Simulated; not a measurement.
**AlH3S (SMILES [AlH2][SH]) at B2PLYP/STO-3G**

Aim: the electronic atomisation energy of AlH3S at B2PLYP/STO-3G, from 4 runs. 

The results are computed with an electronic-structure code.

52 further runs of the same task are left out: 52 set aside as unsound or not needed.

## Step 1: The structure to begin with

AlH3S has 5 atoms, charge 0, and is taken as a singlet. As SMILES, `[AlH2][SH]`. The shape is that of a PBE0-D4/def2-TZVP optimisation.

Bond lengths: Al1–S2 2.181 Å, Al1–H3 1.579 Å, Al1–H4 1.581 Å, S2–H5 1.344 Å. Angles: Al1–S2–H5 93.7°, S2–Al1–H3 116.5°, S2–Al1–H4 118.9°, H3–Al1–H4 124.6°.

## Step 2: The energy at B2PLYP/STO-3G

Input file job.yaml:

```yaml
crystal:
  periodic: [false, false, false]
  atoms:
    - symbol: Al
      position_ang: [-0.616100, -0.064200, -0.181700]
    - symbol: S
      position_ang: [1.129100, -0.343100, 1.096600]
    - symbol: H
      position_ang: [-1.981700, -0.650100, 0.351100]
    - symbol: H
      position_ang: [-0.441100, 0.696000, -1.556400]
    - symbol: H
      position_ang: [1.959700, 0.287800, 0.249000]
basis:
  gaussian: {orbitals: STO-3G}
hamiltonian: {xc: {name: B2PLYP}}
correlation: {frozen_orbitals: {Al: 5, H: 0, S: 5}}
accuracy: high
```

Launch:

```sh
$ dft run job.yaml --threads 1 --pin off --max-ram 2610MiB --events-out events.jsonl --progress --plain --runs-dir runs
```

Log:

```text
Warning: RAYON_NUM_THREADS=1 ignored (pool sized by the plan → 1); use --threads N
Functional definition: B2PLYP
  name "B2PLYP"
  parameter a = 0.53
  parameter c = 0.27
  exchange = (1 - a)*b88_x + a*exact_x
  correlation = (1 - c)*lyp_c + c*(mp2_os + mp2_ss)
363 factors; integrals over basis functions are off by at most 8.9e-9 eV
mean field evaluation 1: about -17271.6360 eV, gradient 1.8e1 eV
mean field evaluation 2: about -17271.6187 eV, gradient 1.8e1 eV
mean field evaluation 4: about -17272.9501 eV, gradient 6.9e-1 eV
mean field evaluation 8: about -17272.9516 eV, gradient 4.7e-3 eV
mean field evaluation 16: about -17272.9516 eV, gradient 5.8e-9 eV
mean field -17272.95164758 eV, -634.7692650216 hartree, gradient 5.7e-9 eV, S^2 0.000000; 0 other end points of the search recorded, 0 dependent functions left out
10 core orbitals not correlated: weight in the atoms' cores, before any rotation towards them, 0.999 or more for the frozen orbitals, at most 0.000 for the correlated occupied ones
reference -17272.95166536 eV, -634.7692656749 hartree; 6, 6 occupied and 5, 5 virtual orbitals, 363 factors
second order -2.02003881 eV of doubles, -0.00000000 eV of singles
Total energy: -17273.49707584 eV, -634.7893091403 hartree
```

Run time: 1.5 s. Hardware: 1 thread of Arm Neoverse V1, shared host; peak memory 0.1 GiB.

## Step 3: The Al atom

Input file molecule.yaml:

```yaml
basis:
  gaussian:
    orbitals: STO-3G
crystal:
  periodic: [false, false, false]
  atoms:
    - {symbol: Al, position_ang: [0.000000, 0.000000, 0.000000]}
magnetization:
  spin_polarized: true
  initial_magnetization: 1
correlation:
  frozen_orbitals: {Al: 5}
hamiltonian:
  xc: {name: B2PLYP}
accuracy: high
```

Run the same way, it converges to -239.20011 Eh (log not shown).

## Step 4: The H atom

Input file in.yaml:

```yaml
basis:
  gaussian: {orbitals: STO-3G}
crystal:
  periodic: [false, false, false]
  atoms:
    - {symbol: H, position_ang: [0.000000, 0.000000, 0.000000]}
magnetization: {spin_polarized: true, initial_magnetization: 1}
hamiltonian: {xc: {name: B2PLYP}}
correlation: {frozen_orbitals: {H: 0}}
accuracy: high
```

Run the same way, it converges to -0.46478 Eh (log not shown).

## Step 5: The S atom at the same level

Input file job.yaml:

```yaml
crystal:
  periodic: [false, false, false]
  atoms:
    - symbol: S
      position_ang: [0.000000, 0.000000, 0.000000]
basis:
  gaussian: {orbitals: STO-3G}
magnetization: {spin_polarized: true, initial_magnetization: 2}
hamiltonian: {xc: {name: B2PLYP}}
accuracy: high
correlation: {frozen_orbitals: {S: 5}}
```

Run the same way, it converges to -393.52933 Eh (log not shown).

## Step 6: What came out

At B2PLYP/STO-3G, 10 core orbitals frozen:

```
                     quantity          value
       molecule: total energy  -634.78931 Eh
        Al atom: total energy  -239.20011 Eh
                Al atom: ⟨S²⟩          0.750
         H atom: total energy    -0.46478 Eh
                 H atom: ⟨S²⟩          0.750
         S atom: total energy  -393.52933 Eh
                 S atom: ⟨S²⟩          2.000
electronic atomisation energy      18.110 eV
```

What this shows: Taking the molecule apart into free atoms costs 18.11 eV (1747 kJ/mol), before zero-point energy and without spin-orbit coupling. In a minimal basis such a difference can be off by several eV, whatever the method.
